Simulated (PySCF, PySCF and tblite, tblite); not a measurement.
# C₅H₉NS: a path driven as rotation about a bond, and NMR exchange, part 2 of 2

PySCF and tblite. Atoms count from 0. The steps go on from the part before.

## Step 8: Shieldings, saddle of leg 1: PBE0/pcSseg-1

What the job is given:

```
{"job": {"kind": "nmr", "xc": "PBE0", "basis": "pcSseg-1", "pop": false}, "charge": 0, "multiplicity": 1}
C     -1.626149    -1.286059    -0.208644
C     -0.708601    -0.752921     0.574681
N     -0.060820     0.473439     0.275651
C     -0.729018     1.653307     0.770202
C      1.116493     0.519418    -0.367560
C      1.702931    -0.793573    -0.783938
S      1.896738     1.928713    -0.702469
H     -2.122626    -2.203807     0.050756
H     -1.909332    -0.823416    -1.139444
H     -0.421238    -1.209885     1.516992
H     -0.883797     1.572033     1.848261
H     -0.104063     2.519104     0.554910
H     -1.698029     1.772269     0.281568
H      1.060971    -1.282943    -1.516287
H      1.806305    -1.459917     0.072645
H      2.680235    -0.625761    -1.227326
```

The log of the run:

```text
coarse grid: 13696 points
cycle   1  E = -648.2567617960  dE =  9.542e-01  |g| = 4.796e-01  |ddm| = 3.601e+00
cycle   2  E = -648.1130742698  dE =  1.437e-01  |g| = 8.967e-01  |ddm| = 1.592e+00
cycle   3  E = -648.3196944665  dE = -2.066e-01  |g| = 1.602e-01  |ddm| = 1.119e+00
cycle   4  E = -648.3261984114  dE = -6.504e-03  |g| = 3.610e-02  |ddm| = 2.020e-01
cycle   5  E = -648.3265351637  dE = -3.368e-04  |g| = 6.652e-03  |ddm| = 4.827e-02
cycle   6  E = -648.3265458989  dE = -1.074e-05  |g| = 2.629e-03  |ddm| = 1.012e-02
cycle   7  E = -648.3265472843  dE = -1.385e-06  |g| = 7.299e-04  |ddm| = 2.663e-03
final grid: 127128 points
cycle   8  E = -648.3690742743  dE = -3.231e-05  |g| = 9.962e-03  |ddm| = 3.036e-02
cycle   9  E = -648.3690202256  dE =  5.405e-05  |g| = 1.699e-02  |ddm| = 2.885e-02
cycle  10  E = -648.3690985094  dE = -7.828e-05  |g| = 2.973e-03  |ddm| = 2.202e-02
cycle  11  E = -648.3691006283  dE = -2.119e-06  |g| = 3.773e-04  |ddm| = 2.691e-03
cycle  12  E = -648.3691006582  dE = -2.993e-08  |g| = 1.800e-04  |ddm| = 5.581e-04
cycle  13  E = -648.3691006657  dE = -7.482e-09  |g| = 4.714e-05  |ddm| = 1.586e-04
cycle  14  E = -648.3691006663  dE = -5.816e-10  |g| = 1.074e-05  |ddm| = 6.868e-05
converged SCF energy = -648.3691006663

GIAO shielding tensors (ppm)
atom      isotropic    diamagn.    paramagn.     s11        s22        s33       span
  0 C       59.572     254.912    -195.340    -56.463     72.304    162.875    219.337
  1 C       36.834     256.088    -219.254    -83.976     67.611    126.867    210.843
  2 N       93.129     333.220    -240.091    -32.187    149.381    162.193    194.380
  3 C      144.080     245.272    -101.191    117.903    135.190    179.148     61.245
  4 C      -18.642     254.798    -273.440   -168.730     -6.556    119.360    288.090
  5 C      150.892     249.450     -98.558    127.820    149.212    175.643     47.823
  6 S      178.221    1057.755    -879.534   -243.503    161.079    617.087    860.590
  7 H       26.128      29.686      -3.557     23.201     26.053     29.131      5.930
  8 H       26.103      32.185      -6.083     21.443     26.042     30.822      9.379
  9 H       24.935      32.056      -7.121     23.574     24.509     26.721      3.147
 10 H       28.966      29.300      -0.334     24.587     27.246     35.066     10.479
 11 H       25.622      29.689      -4.066     19.355     27.978     29.534     10.179
 12 H       29.112      29.881      -0.769     24.212     27.893     35.229     11.017
 13 H       29.207      30.628      -1.422     24.595     29.424     33.600      9.005
 14 H       29.606      30.375      -0.768     24.983     29.515     34.321      9.337
 15 H       28.845      29.202      -0.357     23.649     29.885     33.002      9.353
```

It took 24 s on 1 thread of AMD EPYC 7R13, shared host; peak memory 0.8 GiB.

This run: HOMO -5.81 eV, LUMO -0.64 eV; dipole 4.84 D.

Orbitals, density, ELF and potential are computed afterwards from the orbital file.

Frontier orbitals at PBE0/pcSseg-1, with the share of their density that lies nearest to each atom:

```
orbital  energy (eV)                                      lies on
   HOMO        -5.81                             S6 78 %; H11 6 %
   LUMO        -0.64  C0, C1, C4 about 18 % each; S6 12 %; N2 6 %
```

ELF in a plane through or near 8 of the atoms.

Ten even steps from '0' (0.00) to '9' (1.00):
```
0000000000000000000000000000
0000000000000000000000000000
0000000001122200000000000000
0000001345677730000000000000
0000005788789821687100000000
0000016896227816999300000000
0000001477346307997200000000
0000011003776314342641000000
0002899956541858747862000000
0004999943975736422431000000
0001599722641477310000000000
0000011478620355675200000000
0000000377302898887630000000
0000000011004773155310000000
0000000000002469998300000000
0000000000000179999400000000
0000000000000049998100000000
0000000000000000100000000000
0000000000000000000000000000
0000000000000000000000000000
```
The map spans 11.2 Å across and 10.9 Å up, centred on the molecule. Atoms in the plane (x, y in Å): C0 (0.9, -1.9), N2 (0.3, 0.4), C3 (1.5, 1.3), C4 (-0.9, 0.9), C5 (-2.0, -0.1), H7 (1.1, -2.9), H11 (1.2, 2.3), H15 (-3.0, 0.4).

log10 of the density (e/Å³) in the same plane.

Ten even steps from ' ' (-4.0) to '@' (1.2):
```
                                                        
                ..::::::::::..                          
            ..::----======----::....                    
          ::--==++++++**++++==------::....              
        ..--==++**########**++++++++==--::..            
        ::--==++####%%%%##******####**++--::..          
      ..::--==++**########****##%%%%##**++--::..        
      ::--==++++++**##%%####**##%%@@%%##**==--..        
    ..--==++########%%@@%%%%%%%%%%######**==--..        
    ..--==**##%%%%%%%%####%%@@%%##****++++==::..        
    ..--==++**##@@%%####**######****++====--::          
    ..::--==++**####****++**######**++==--::..          
      ..::--==++****++++++**##%%%%##**++==::..          
        ..::::--========++**##%%%%##**++--::..          
            ..::::::----==++**##%%##**==--::            
                    ..::--==++**####++==--..            
                      ..::--==++++++==--..              
                          ..::::--::::..                
                                                        
                                                        
```
The map spans 11.2 Å across and 10.9 Å up, centred on the molecule. Atoms in the plane (x, y in Å): C0 (0.9, -1.9), N2 (0.3, 0.4), C3 (1.5, 1.3), C4 (-0.9, 0.9), C5 (-2.0, -0.1), H7 (1.1, -2.9), H11 (1.2, 2.3), H15 (-3.0, 0.4).

On the surface of density 0.002 e/bohr³ the electrostatic potential runs from -1.49 V near S6 to 1.24 V near H7.

## Step 9: Shieldings, end: PBE0/pcSseg-1

What the job is given:

```
{"job": {"kind": "nmr", "xc": "PBE0", "basis": "pcSseg-1", "pop": false}, "charge": 0, "multiplicity": 1}
C     -1.250526    -1.631603     0.102408
C     -0.913259    -0.624728     0.897233
N     -0.157654     0.498459     0.565505
C     -0.567713     1.748002     1.173859
C      0.898091     0.525998    -0.276734
C      1.496305    -0.748468    -0.778918
S      1.589266     1.960542    -0.702505
H     -1.842125    -2.443350     0.484366
H     -0.973331    -1.683602    -0.933628
H     -1.273536    -0.602528     1.919307
H     -1.285218     1.554978     1.967423
H      0.303827     2.267153     1.576693
H     -1.025908     2.397817     0.425130
H      1.066939    -1.017867    -1.743653
H      1.344644    -1.570941    -0.082746
H      2.561095    -0.588185    -0.933796
```

The log of the run:

```text
coarse grid: 13696 points
cycle   1  E = -648.2545247067  dE =  9.772e-01  |g| = 4.978e-01  |ddm| = 3.586e+00
cycle   2  E = -648.1040768491  dE =  1.504e-01  |g| = 9.251e-01  |ddm| = 1.559e+00
cycle   3  E = -648.3212909530  dE = -2.172e-01  |g| = 1.558e-01  |ddm| = 1.090e+00
cycle   4  E = -648.3273790961  dE = -6.088e-03  |g| = 3.646e-02  |ddm| = 1.939e-01
cycle   5  E = -648.3277093775  dE = -3.303e-04  |g| = 1.113e-02  |ddm| = 5.346e-02
cycle   6  E = -648.3277421264  dE = -3.275e-05  |g| = 3.895e-03  |ddm| = 1.593e-02
cycle   7  E = -648.3277455081  dE = -3.382e-06  |g| = 1.065e-03  |ddm| = 3.475e-03
final grid: 127128 points
cycle   8  E = -648.3712892373  dE = -4.616e-05  |g| = 1.053e-02  |ddm| = 3.739e-02
cycle   9  E = -648.3712344611  dE =  5.478e-05  |g| = 1.742e-02  |ddm| = 2.827e-02
cycle  10  E = -648.3713160434  dE = -8.158e-05  |g| = 3.189e-03  |ddm| = 2.171e-02
cycle  11  E = -648.3713185195  dE = -2.476e-06  |g| = 3.286e-04  |ddm| = 3.002e-03
cycle  12  E = -648.3713185457  dE = -2.627e-08  |g| = 1.793e-04  |ddm| = 6.740e-04
cycle  13  E = -648.3713185542  dE = -8.441e-09  |g| = 5.405e-05  |ddm| = 2.087e-04
cycle  14  E = -648.3713185549  dE = -6.753e-10  |g| = 1.752e-05  |ddm| = 6.011e-05
converged SCF energy = -648.3713185549

GIAO shielding tensors (ppm)
atom      isotropic    diamagn.    paramagn.     s11        s22        s33       span
  0 C       73.438     256.094    -182.656    -29.703     83.006    167.011    196.715
  1 C       42.513     254.099    -211.585    -68.237     77.371    118.407    186.644
  2 N       77.693     333.249    -255.556    -55.288    122.401    165.966    221.255
  3 C      139.916     244.158    -104.243    121.439    127.494    170.814     49.375
  4 C      -22.587     256.046    -278.634   -171.809    -16.731    120.778    292.587
  5 C      152.106     249.649     -97.543    130.661    145.103    180.555     49.894
  6 S       26.723    1058.204   -1031.481   -539.535     20.736    598.968   1138.502
  7 H       26.514      29.425      -2.911     24.374     25.972     29.195      4.821
  8 H       26.858      33.253      -6.396     23.254     25.828     31.491      8.237
  9 H       25.211      31.576      -6.365     21.810     24.951     28.871      7.061
 10 H       28.866      29.653      -0.787     24.549     28.515     33.535      8.987
 11 H       27.597      29.309      -1.712     22.820     27.164     32.807      9.987
 12 H       28.041      29.028      -0.986     23.953     26.073     34.097     10.144
 13 H       28.892      30.373      -1.480     25.334     27.570     33.772      8.438
 14 H       28.750      31.465      -2.715     23.602     30.254     32.394      8.792
 15 H       28.598      29.317      -0.719     23.656     29.431     32.707      9.051
```

It took 20 s on 1 thread of AMD EPYC 7R13, shared host; peak memory 0.8 GiB.

In short: HOMO -5.93 eV, LUMO -1.22 eV; dipole 4.06 D.

## Step 10: Barriers, rates and exchange

What the job is given:

```
{"job": {"smiles": "C=CN(C)C(C)=S", "charge": 0, "mult": 1, "motion": "rotation", "what": "enamine", "atoms": [1, 2], "drives": [{"terms": [["t", [0, 1, 2, 3], 0.25], ["t", [0, 1, 2, 4], 0.25], ["t", [9, 1, 2, 3], 0.25], ["t", [9, 1, 2, 4], 0.25]], "by": 180, "n": 12}], "flip": [1, 2], "study": "path", "level": {"kind": "nmr", "xc": "PBE0", "basis": "pcSseg-1"}, "fields": [250, 360, 400], "first": 1, "seed": 113, "kind": "path"}, "charge": 0, "multiplicity": 1}
C     -2.006235    -1.046129     0.616828
C     -0.725818    -0.860561     0.310343
N     -0.069419     0.360089     0.289323
C     -0.850465     1.529516     0.629971
C      1.240493     0.484057    -0.030847
C      2.028298    -0.742308    -0.377972
S      2.011352     1.940521    -0.054776
H     -2.416325    -2.039166     0.601703
H     -2.682572    -0.256994     0.886472
H     -0.118791    -1.711880     0.050762
H     -1.240508     1.434990     1.644104
H     -0.211845     2.408306     0.571461
H     -1.680098     1.640398    -0.069234
H      1.616399    -1.241435    -1.255421
H      2.049053    -1.447628     0.453167
H      3.048881    -0.442832    -0.600428
```

The log of the run:

```text
stationary points (kcal/mol above the start)
  n  kind          group   xTB      DFT    lowest mode
  0  minimum      Cs       0.00     0.00      54.5
  1  saddle       C1       5.30     5.42    -113.2
  2  minimum      C1       2.97     3.96      59.2

GFN2-xTB energies: T/K, barrier G, reaction G (kcal/mol), k forward, k back (1/s)
 150.00     4.19     2.80   4.87e+06   2.89e+10
 200.00     4.16     2.76   2.36e+08   1.24e+11
 250.00     4.14     2.72   2.51e+09   3.02e+11
 298.15     4.13     2.68   1.17e+10   5.43e+11
 350.00     4.12     2.63   3.88e+10   8.54e+11
 400.00     4.13     2.58    9.2e+10   1.19e+12
 500.00     4.18     2.48   3.11e+11   1.88e+12

PBE0/pcSseg-1 + D3(BJ) energies: T/K, barrier G, reaction G (kcal/mol), k forward, k back (1/s)
 150.00     4.30     3.78   3.36e+06    5.4e+11
 200.00     4.27     3.75   1.79e+08   1.11e+12
 250.00     4.25     3.71   2.01e+09   1.75e+12
 298.15     4.24     3.67   9.73e+09   2.37e+12
 350.00     4.24     3.62    3.3e+10      3e+12
 400.00     4.24     3.57      8e+10   3.56e+12
 500.00     4.29     3.46   2.78e+11   4.53e+12
```

Barriers by level (kcal/mol; entropies in cal/(mol K)). Zero-point and thermal terms come from xTB in every row. ΔG‡ leaves symmetry out; the rate counts equivalent paths (a factor of 2); effective ΔG‡, where given, is the barrier that would give that rate by Eyring's equation alone:

```
                 level   ΔE‡  with zero-point   ΔH‡  ΔS‡  ΔG‡ (298 K)  ΔE of reaction  k at 298 K (1/s)  effective ΔG‡
              GFN2-xTB  5.30             4.24  4.16  0.1         4.13            2.97           1.2e+10           3.72
PBE0/pcSseg-1 + D3(BJ)  5.42             4.35  4.27  0.1         4.24            3.96           9.7e+09           3.83
```

Sites that the driver pairs across this motion, and where their lines would merge (no couplings; faster rotations, inversion at nitrogen or exchange between molecules can average them sooner):

```
nucleus                            sites: shielding (ppm)  proton frequency (MHz)  spread (Hz)  coalescence (K)  lines at 298 K
    13C                          C0: 87.7; C0 (end): 73.4                     400         1439        not given               –
    13C                        C3: 151.6; C3 (end): 139.9                     400         1175        not given               –
    13C                          C1: 47.8; C1 (end): 42.5                     400          528        not given               –
     1H                        H9: 24.52; H9 (end): 25.21                     400          276        not given               –
     1H                        H7: 27.13; H7 (end): 26.51                     400          246        not given               –
    13C                        C4: -20.6; C4 (end): -22.6                     400          205        not given               –
     1H  H10, H11, H12: 27.79; H10, H11, H12 (end): 28.17                     400          152        not given               –
     1H                        H8: 27.23; H8 (end): 26.86                     400          148        not given               –
```

A dash: the driver gave no coalescence for this row (it judged the minor form too scarce).

Rows that set an atom against itself at the end compare its shielding in the two forms.

## Step 11: Nudged elastic band

What the job is given:

```
{"job": {"spring": 0.001, "climb": false, "steps": 60, "xc": "GFN2-xTB", "basis": "xTB", "kind": "neb"}, "charge": 0, "multiplicity": 1}
C     -2.006235    -1.046129     0.616828
C     -0.725818    -0.860561     0.310343
N     -0.069419     0.360089     0.289323
C     -0.850465     1.529516     0.629971
C      1.240493     0.484057    -0.030847
C      2.028298    -0.742308    -0.377972
S      2.011352     1.940521    -0.054776
H     -2.416325    -2.039166     0.601703
H     -2.682572    -0.256994     0.886472
H     -0.118791    -1.711880     0.050762
H     -1.240508     1.434990     1.644104
H     -0.211845     2.408306     0.571461
H     -1.680098     1.640398    -0.069234
H      1.616399    -1.241435    -1.255421
H      2.049053    -1.447628     0.453167
H      3.048881    -0.442832    -0.600428
```

The log of the run:

```text
image   E - E0 / eV
  0       0.0000
  1       0.0290
  2       0.1040
  3       0.2278
  4       0.2165
  5       0.1511
  6       0.1289
```

This input is unsound on purpose: springs far too weak.

The highest point is number 3, 5.3 kcal/mol above the first.

## Step 12: Outcome

What follows sums up all 2 parts.

```
                        quantity                             value
barrier (PBE0/pcSseg-1 + D3(BJ))  ΔE‡ 5.4, ΔG‡(298 K) 4.2 kcal/mol
              barrier (GFN2-xTB)                  ΔE‡ 5.3 kcal/mol
                   rate at 298 K                       9.7e+09 s⁻¹
                 end of the path       4.0 kcal/mol from the start
```

**Reading.** DFT puts the top 5.4 kcal/mol above the start (xTB: 5.3); the rate from the DFT barrier is 9.7e+09 s⁻¹ at 298 K. An error of 1.4 kcal/mol changes that rate tenfold.
